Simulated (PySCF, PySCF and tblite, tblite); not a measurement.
# C6H11N: a path driven as pyramidal inversion, and NMR exchange

How fast is pyramidal inversion in C6H11N (`C1=CCCNCC1`), and when do the exchanging lines merge?

Computed with tblite 0.8.0 (tight binding) and PySCF 2.14.0 (DFT, with response routines of our own); each step states its level. Atoms count from 0 throughout.

## (1) The molecule as given

18 atoms, charge 0, multiplicity 1; geometry from: force field or distance geometry start.

Bonds of the start (Å): C0–C1 1.33, C0–C6 1.51, C0–H7 1.08, C1–C2 1.50, C1–H8 1.10, C2–C3 1.54, C2–H10 1.08, C2–H9 1.10, C3–H11 1.11, C3–H12 1.09, C3–N4 1.45, C5–C6 1.53, C5–H14 1.10, C5–H15 1.11, C6–H16 1.09, C6–H17 1.10, N4–C5 1.46, N4–H13 1.03.

## (2) GFN2-xTB relaxation, start minimum

What the job is given:

```
{"job": {"xc": "GFN2-xTB", "basis": "xTB", "kind": "relax"}, "charge": 0, "multiplicity": 1}
C     -0.527700    -1.552600    -0.163000
C      0.793200    -1.422200    -0.215000
C      1.613600    -0.172300    -0.346400
C      1.132600     1.065600     0.429900
N     -0.150100     1.610800     0.013400
C     -1.283100     0.835000     0.513700
C     -1.565800    -0.458100    -0.251000
H     -0.937200    -2.554000    -0.093100
H      1.391000    -2.347100    -0.171500
H      1.687300     0.072600    -1.411800
H      2.621000    -0.397300    -0.012600
H      1.122900     0.843700     1.517000
H      1.878300     1.847500     0.308100
H     -0.179600     1.632500    -1.015300
H     -2.170200     1.481200     0.431000
H     -1.166600     0.636800     1.601600
H     -1.763500    -0.241800    -1.301300
H     -2.504900    -0.874000     0.154800
```

Started as:

```
> OMP_NUM_THREADS=1 python ens_run.py task.json out
```

This one command runs the whole study; its stages follow in the order run.

Log:

```text
step      E/eV     max force
  0    -580.82350    0.924
  1    -580.85690    0.446
  2    -580.87331    0.324
  3    -580.88380    0.308
  4    -580.88801    0.162
  5    -580.89011    0.144
  6    -580.89195    0.113
  7    -580.89316    0.088
  8    -580.89385    0.075
  9    -580.89434    0.064
 10    -580.89495    0.066
 11    -580.89569    0.075
 12    -580.89649    0.084
 13    -580.89738    0.090
 14    -580.89846    0.106
 15    -580.89965    0.088
 16    -580.90068    0.078
 17    -580.90150    0.065
 18    -580.90238    0.084
 19    -580.90357    0.099
 20    -580.90500    0.093
 21    -580.90624    0.076
 22    -580.90719    0.078
 23    -580.90829    0.094
 24    -580.91025    0.143
 25    -580.91347    0.175
 26    -580.91735    0.176
 27    -580.92107    0.159
 28    -580.92568    0.183
 29    -580.92972    0.190
 30    -580.93298    0.230
 31    -580.93612    0.173
 32    -580.93865    0.121
 33    -580.94058    0.090
 34    -580.94130    0.064
 35    -580.94232    0.053
 36    -580.94267    0.037
 37    -580.94297    0.043
 38    -580.94328    0.041
 39    -580.94355    0.028
 40    -580.94372    0.029
 41    -580.94389    0.032
 42    -580.94406    0.026
 43    -580.94421    0.025
 44    -580.94432    0.022
 45    -580.94442    0.022
 46    -580.94450    0.022
 47    -580.94457    0.017
 48    -580.94461    0.012
 49    -580.94463    0.009
 50    -580.94464    0.007
 51    -580.94465    0.006
 52    -580.94465    0.005
 53    -580.94466    0.005
 54    -580.94466    0.004
 55    -580.94466    0.003
```

Relaxing gained 0.121 eV and moved the atoms by 0.26 Å on average (rms).

## (3) Relaxed scan, inversion

What the job is given:

```
{"job": {"xc": "GFN2-xTB", "basis": "xTB", "coordinate": [["t", [13, 3, 5, 4], 0.3333333333333333], ["t", [3, 5, 13, 4], 0.3333333333333333], ["t", [5, 13, 3, 4], 0.3333333333333333]], "kind": "drive"}, "charge": 0, "multiplicity": 1}
C     -0.522078    -1.566603    -0.040628
C      0.795403    -1.444433    -0.082045
C      1.517126    -0.184767    -0.464236
C      1.150918     1.013064     0.431891
N     -0.144188     1.612281     0.187918
C     -1.288108     0.785767     0.510781
C     -1.484733    -0.462652    -0.369172
H     -0.959136    -2.512516     0.248124
H      1.415879    -2.292546     0.172820
H      1.275934     0.074549    -1.501802
H      2.593972    -0.349178    -0.405712
H      1.181559     0.705532     1.480957
H      1.895759     1.802252     0.286760
H     -0.203297     1.910314    -0.782022
H     -2.173453     1.423559     0.421060
H     -1.192690     0.481642     1.556915
H     -1.360112    -0.168825    -1.417915
H     -2.507514    -0.821125    -0.245352
```

Log:

```text
point  coordinate     E/eV
  0    -25.300     -580.90914
  1    -17.600     -580.82642
  2     -9.200     -580.73911
  3     -0.400     -580.68636
  4      8.500     -580.69285
  5     17.300     -580.75829
  6     25.200     -580.83300
  7     32.300     -580.87408
```

The highest point is number 3, 5.1 kcal/mol above the first.

## (4) Nudged elastic band, leg 1

The job, as its differences from that of step 3:

```diff
@@ -1,2 +1,2 @@
-{"job": {"xc": "GFN2-xTB", "basis": "xTB", "coordinate": [["t", [13, 3, 5, 4], 0.3333333333333333], ["t", [3, 5, 13, 4], 0.3333333333333333], ["t", [5, 13, 3, 4], 0.3333333333333333]], "kind": "drive"}, "charge": 0, "multiplicity": 1}
+{"job": {"xc": "GFN2-xTB", "basis": "xTB", "kind": "neb"}, "charge": 0, "multiplicity": 1}
 C     -0.522078    -1.566603    -0.040628
```

Log:

```text
image   E - E0 / eV
  0       0.0000
  1       0.0442
  2       0.1709
  3       0.2638
  4       0.1194
  5       0.0751
  6       0.0688
```

The highest point is number 3, 6.1 kcal/mol above the first.

## (5) Saddle search, leg 1

What the job is given:

```
{"job": {"xc": "GFN2-xTB", "basis": "xTB", "kind": "saddle"}, "charge": 0, "multiplicity": 1}
C     -0.518993    -1.582864    -0.032789
C      0.799320    -1.460840    -0.076997
C      1.555288    -0.222745    -0.464669
C      1.157766     1.007385     0.373808
N     -0.137798     1.507434     0.042429
C     -1.297897     0.782065     0.450255
C     -1.513977    -0.508011    -0.364302
H     -0.940785    -2.535663     0.259673
H      1.407745    -2.317767     0.181437
H      1.362125     0.009211    -1.516310
H      2.625493    -0.400114    -0.347416
H      1.182098     0.725545     1.438708
H      1.892515     1.800333     0.215271
H     -0.232443     2.392241    -0.408727
H     -2.173500     1.425868     0.337692
H     -1.207161     0.510475     1.514267
H     -1.436780    -0.254125    -1.425809
H     -2.523018    -0.878430    -0.176523
```

Log:

```text
step      E/eV     max force
  0    -580.68084   0.0492
  1    -580.68386   0.0584
  2    -580.68410   0.0050
  3    -580.68411   0.0073
  4    -580.68412   0.0010
lowest wavenumbers (cm-1): -656.2 134.6 181.4 321.1 327.9 351.6
```

Point group Cs; 1 imaginary mode, 656i cm⁻¹, carried by H13, N4. Steps downhill from it reached both ends.

## (6) Shieldings, start: PBE0/pcSseg-1

What the job is given:

```
{"job": {"kind": "nmr", "xc": "PBE0", "basis": "pcSseg-1", "pop": false}, "charge": 0, "multiplicity": 1}
C     -0.522078    -1.566603    -0.040628
C      0.795403    -1.444433    -0.082045
C      1.517126    -0.184767    -0.464236
C      1.150918     1.013064     0.431891
N     -0.144188     1.612281     0.187918
C     -1.288108     0.785767     0.510781
C     -1.484733    -0.462652    -0.369172
H     -0.959136    -2.512516     0.248124
H      1.415879    -2.292546     0.172820
H      1.275934     0.074549    -1.501802
H      2.593972    -0.349178    -0.405712
H      1.181559     0.705532     1.480957
H      1.895759     1.802252     0.286760
H     -0.203297     1.910314    -0.782022
H     -2.173453     1.423559     0.421060
H     -1.192690     0.481642     1.556915
H     -1.360112    -0.168825    -1.417915
H     -2.507514    -0.821125    -0.245352
```

Log:

```text
coarse grid: 14400 points
cycle   1  E = -289.5049986654  dE =  8.703e-01  |g| = 4.097e-01  |ddm| = 3.722e+00
cycle   2  E = -289.5013928244  dE =  3.606e-03  |g| = 4.469e-01  |ddm| = 8.809e-01
cycle   3  E = -289.5505429810  dE = -4.915e-02  |g| = 5.473e-02  |ddm| = 4.798e-01
cycle   4  E = -289.5510890037  dE = -5.460e-04  |g| = 1.611e-02  |ddm| = 6.324e-02
cycle   5  E = -289.5511331331  dE = -4.413e-05  |g| = 8.280e-03  |ddm| = 2.276e-02
cycle   6  E = -289.5511480974  dE = -1.496e-05  |g| = 6.709e-04  |ddm| = 8.011e-03
cycle   7  E = -289.5511481895  dE = -9.205e-08  |g| = 2.668e-04  |ddm| = 9.281e-04
final grid: 137336 points
cycle   8  E = -289.5937677689  dE = -5.334e-05  |g| = 8.719e-03  |ddm| = 3.490e-02
cycle   9  E = -289.5937614141  dE =  6.355e-06  |g| = 1.022e-02  |ddm| = 1.772e-02
cycle  10  E = -289.5937874896  dE = -2.608e-05  |g| = 6.644e-04  |ddm| = 9.704e-03
cycle  11  E = -289.5937875773  dE = -8.772e-08  |g| = 1.916e-04  |ddm| = 8.604e-04
cycle  12  E = -289.5937875840  dE = -6.736e-09  |g| = 8.617e-05  |ddm| = 2.434e-04
cycle  13  E = -289.5937875856  dE = -1.566e-09  |g| = 1.880e-05  |ddm| = 8.812e-05
cycle  14  E = -289.5937875857  dE = -8.731e-11  |g| = 3.769e-06  |ddm| = 1.888e-05
converged SCF energy = -289.5937875857

GIAO shielding tensors (ppm)
atom      isotropic    diamagn.    paramagn.     s11        s22        s33       span
  0 C       44.198     254.677    -210.480    -75.082     53.530    154.145    229.226
  1 C       44.259     254.671    -210.412    -74.925     53.580    154.121    229.046
  2 C      146.793     249.611    -102.819    135.071    140.499    164.808     29.737
  3 C      134.852     243.883    -109.031    122.903    133.808    147.845     24.941
  4 N      188.818     320.170    -131.352    171.301    173.239    221.913     50.613
  5 C      134.837     243.900    -109.063    122.938    133.833    147.740     24.802
  6 C      146.805     249.617    -102.812    135.056    140.494    164.866     29.810
  7 H       25.296      30.841      -5.545     23.063     25.472     27.354      4.291
  8 H       25.300      30.840      -5.539     23.067     25.477     27.356      4.289
  9 H       29.366      31.248      -1.882     27.182     28.072     32.845      5.663
 10 H       29.557      30.442      -0.885     25.035     27.992     35.645     10.610
 11 H       29.202      29.893      -0.691     25.222     28.694     33.690      8.468
 12 H       28.586      29.130      -0.544     22.919     28.220     34.619     11.699
 13 H       31.205      33.483      -2.278     24.638     31.443     37.534     12.896
 14 H       28.583      29.130      -0.547     22.912     28.219     34.618     11.706
 15 H       29.205      29.901      -0.696     25.242     28.693     33.680      8.439
 16 H       29.372      31.255      -1.883     27.194     28.078     32.844      5.650
 17 H       29.558      30.445      -0.887     25.039     27.988     35.647     10.608
```

It took 71 s on 1 thread of Intel Xeon at 2.50GHz, shared host; peak memory 0.8 GiB.

This run: HOMO -6.01 eV, LUMO 0.38 eV; dipole 0.88 D.

## (7) Shieldings, saddle of leg 1: PBE0/pcSseg-1

What the job is given:

```
{"job": {"kind": "nmr", "xc": "PBE0", "basis": "pcSseg-1", "pop": false}, "charge": 0, "multiplicity": 1}
C     -0.518560    -1.586313    -0.011123
C      0.799262    -1.464158    -0.053359
C      1.530274    -0.226659    -0.486354
C      1.163850     1.001468     0.371155
N     -0.137766     1.512180     0.074629
C     -1.301988     0.772913     0.450175
C     -1.490374    -0.506658    -0.389518
H     -0.950862    -2.520857     0.320833
H      1.416003    -2.301461     0.244980
H      1.280151     0.001592    -1.526770
H      2.606027    -0.396100    -0.423813
H      1.225859     0.713823     1.433934
H      1.895295     1.792514     0.190585
H     -0.234831     2.420440    -0.327368
H     -2.176216     1.415125     0.321039
H     -1.242542     0.485052     1.513048
H     -1.353068    -0.242529    -1.442351
H     -2.510514    -0.870372    -0.259721
```

Log:

```text
coarse grid: 14400 points
cycle   1  E = -289.4975146397  dE =  9.090e-01  |g| = 4.216e-01  |ddm| = 3.742e+00
cycle   2  E = -289.4841648206  dE =  1.335e-02  |g| = 5.024e-01  |ddm| = 9.340e-01
cycle   3  E = -289.5452859154  dE = -6.112e-02  |g| = 4.634e-02  |ddm| = 5.503e-01
cycle   4  E = -289.5456426399  dE = -3.567e-04  |g| = 2.020e-02  |ddm| = 6.493e-02
cycle   5  E = -289.5457267949  dE = -8.416e-05  |g| = 6.884e-03  |ddm| = 2.561e-02
cycle   6  E = -289.5457367906  dE = -9.996e-06  |g| = 6.407e-04  |ddm| = 6.670e-03
final grid: 137336 points
cycle   7  E = -289.5881297467  dE = -4.741e-05  |g| = 9.011e-03  |ddm| = 3.377e-02
cycle   8  E = -289.5881209133  dE =  8.833e-06  |g| = 1.097e-02  |ddm| = 1.930e-02
cycle   9  E = -289.5881507514  dE = -2.984e-05  |g| = 6.841e-04  |ddm| = 1.073e-02
cycle  10  E = -289.5881508410  dE = -8.965e-08  |g| = 2.408e-04  |ddm| = 9.153e-04
cycle  11  E = -289.5881508524  dE = -1.135e-08  |g| = 6.670e-05  |ddm| = 2.603e-04
cycle  12  E = -289.5881508533  dE = -8.861e-10  |g| = 1.881e-05  |ddm| = 7.996e-05
converged SCF energy = -289.5881508533

GIAO shielding tensors (ppm)
atom      isotropic    diamagn.    paramagn.     s11        s22        s33       span
  0 C       44.730     254.129    -209.399    -73.947     54.016    154.120    228.066
  1 C       44.728     254.128    -209.400    -73.953     54.011    154.125    228.077
  2 C      145.865     248.035    -102.169    133.397    139.231    164.968     31.571
  3 C      136.570     242.766    -106.196    118.087    140.834    150.789     32.701
  4 N      224.542     323.311     -98.769    181.386    238.928    253.312     71.925
  5 C      136.571     242.770    -106.199    118.089    140.835    150.790     32.702
  6 C      145.868     248.037    -102.170    133.403    139.232    164.967     31.565
  7 H       25.290      30.563      -5.274     23.013     25.547     27.310      4.297
  8 H       25.290      30.563      -5.274     23.012     25.547     27.309      4.297
  9 H       29.222      30.342      -1.120     26.828     27.794     33.045      6.217
 10 H       29.672      30.130      -0.458     24.961     28.105     35.951     10.990
 11 H       28.913      29.312      -0.399     23.751     28.917     34.071     10.320
 12 H       28.731      29.163      -0.431     23.504     28.229     34.461     10.957
 13 H       30.018      33.327      -3.309     21.546     28.284     40.224     18.678
 14 H       28.731      29.163      -0.432     23.504     28.229     34.460     10.957
 15 H       28.912      29.312      -0.400     23.750     28.916     34.071     10.321
 16 H       29.222      30.343      -1.121     26.828     27.794     33.045      6.218
 17 H       29.672      30.131      -0.458     24.960     28.106     35.951     10.991
```

Wall time 85 s (1 thread of Intel Xeon at 2.50GHz, shared host); peak memory 0.84 GiB.

In short: HOMO -5.62 eV, LUMO 0.54 eV; dipole 0.91 D.

The fields below are evaluated on a grid from the run's orbitals.

Frontier orbitals at PBE0/pcSseg-1, with the share of their density that lies nearest to each atom:

| orbital | energy (eV) | lies on |
| --- | --- | --- |
| HOMO | -5.62 | N4 53 %; H13 7 % |
| LUMO | 0.54 | C0, C1 about 28 % each; H7, H8 about 8 % each |

ELF in a plane through or near 8 of the atoms.

Ten even steps from '0' (0.00) to '9' (1.00):
```
0000000000000000000000000000
0000000000000000000000000000
0000000000000000000000000000
0000000000000000000000000000
0000000230002332000220000000
0000028997215775027998200000
0000059999637887369999500000
0000028998448668438998200000
0000000143415445223410000000
0000000027862002677200000000
0000589865541001455689850000
0000799975675545765799970000
0000378613622772363168730000
0000000007973663797000000000
0000000069997337999500000000
0000000079995005999700000000
0000000027871001688200000000
0000000000000000000000000000
0000000000000000000000000000
0000000000000000000000000000
```
The map spans 10.3 Å across and 10.0 Å up, centred on the molecule. Atoms in the plane (x, y in Å): C0 (0.7, -1.5), C1 (-0.7, -1.5), C3 (-1.2, 0.9), C5 (1.2, 0.9), H7 (1.2, -2.4), H8 (-1.2, -2.4), H12 (-2.0, 1.6), H14 (2.0, 1.6).

On the surface of density 0.002 e/bohr³ the electrostatic potential runs from -0.82 V near C0 to 1.24 V near H13.

## (8) Shieldings, end: PBE0/pcSseg-1

What the job is given:

```
{"job": {"kind": "nmr", "xc": "PBE0", "basis": "pcSseg-1", "pop": false}, "charge": 0, "multiplicity": 1}
C     -0.515114    -1.604150     0.024787
C      0.801626    -1.479008    -0.017882
C      1.496295    -0.246477    -0.513685
C      1.140125     1.004207     0.299744
N     -0.152374     1.541384    -0.086255
C     -1.292560     0.772655     0.379707
C     -1.459134    -0.526939    -0.417757
H     -0.959083    -2.515659     0.400457
H      1.432431    -2.288441     0.322726
H      1.211587    -0.054124    -1.551490
H      2.576281    -0.393458    -0.475440
H      1.186412     0.760001     1.376748
H      1.885377     1.777514     0.094033
H     -0.231622     2.493223     0.257004
H     -2.181680     1.390896     0.228549
H     -1.221509     0.529812     1.455672
H     -1.282043    -0.290555    -1.470264
H     -2.487702    -0.873753    -0.312222
```

Log:

```text
coarse grid: 14400 points
cycle   1  E = -289.5048225907  dE =  8.771e-01  |g| = 4.146e-01  |ddm| = 3.729e+00
cycle   2  E = -289.4938754724  dE =  1.095e-02  |g| = 4.837e-01  |ddm| = 8.980e-01
cycle   3  E = -289.5510370238  dE = -5.716e-02  |g| = 5.224e-02  |ddm| = 5.159e-01
cycle   4  E = -289.5514986785  dE = -4.617e-04  |g| = 2.003e-02  |ddm| = 6.057e-02
cycle   5  E = -289.5515785474  dE = -7.987e-05  |g| = 7.238e-03  |ddm| = 2.391e-02
cycle   6  E = -289.5515896688  dE = -1.112e-05  |g| = 8.142e-04  |ddm| = 7.083e-03
cycle   7  E = -289.5515898057  dE = -1.369e-07  |g| = 3.208e-04  |ddm| = 9.952e-04
final grid: 137336 points
cycle   8  E = -289.5941877710  dE = -5.634e-05  |g| = 8.841e-03  |ddm| = 3.652e-02
cycle   9  E = -289.5941796307  dE =  8.140e-06  |g| = 1.070e-02  |ddm| = 1.805e-02
cycle  10  E = -289.5942079899  dE = -2.836e-05  |g| = 8.149e-04  |ddm| = 1.016e-02
cycle  11  E = -289.5942081186  dE = -1.287e-07  |g| = 2.628e-04  |ddm| = 1.025e-03
cycle  12  E = -289.5942081324  dE = -1.375e-08  |g| = 7.757e-05  |ddm| = 2.855e-04
cycle  13  E = -289.5942081336  dE = -1.191e-09  |g| = 2.325e-05  |ddm| = 8.513e-05
cycle  14  E = -289.5942081337  dE = -1.326e-10  |g| = 4.149e-06  |ddm| = 2.180e-05
converged SCF energy = -289.5942081337

GIAO shielding tensors (ppm)
atom      isotropic    diamagn.    paramagn.     s11        s22        s33       span
  0 C       44.276     254.211    -209.935    -75.606     54.101    154.333    229.939
  1 C       44.308     254.212    -209.903    -75.520     54.129    154.316    229.836
  2 C      150.951     247.183     -96.233    140.417    146.136    166.299     25.882
  3 C      133.690     245.046    -111.356    113.780    139.634    147.656     33.876
  4 N      197.631     317.480    -119.849    179.585    186.184    227.125     47.540
  5 C      133.691     245.046    -111.355    113.786    139.675    147.612     33.826
  6 C      150.956     247.193     -96.237    140.394    146.135    166.340     25.946
  7 H       25.338      30.626      -5.288     23.149     25.602     27.262      4.113
  8 H       25.340      30.627      -5.287     23.150     25.606     27.264      4.114
  9 H       29.150      29.867      -0.717     26.552     27.529     33.370      6.819
 10 H       29.569      29.773      -0.204     24.647     28.142     35.919     11.272
 11 H       29.253      30.155      -0.901     24.688     28.632     34.441      9.753
 12 H       28.730      29.509      -0.779     23.874     27.929     34.386     10.512
 13 H       30.317      31.498      -1.181     21.220     29.450     40.281     19.061
 14 H       28.730      29.505      -0.775     23.874     27.931     34.386     10.512
 15 H       29.255      30.150      -0.895     24.695     28.631     34.439      9.743
 16 H       29.152      29.869      -0.716     26.554     27.537     33.366      6.812
 17 H       29.569      29.768      -0.198     24.650     28.138     35.920     11.270
```

Wall time 68 s (1 thread of Intel Xeon at 2.50GHz, shared host); peak memory 0.8 GiB.

This run: HOMO -6.37 eV, LUMO 0.49 eV; dipole 1.04 D.

[end of part 1 of 2]
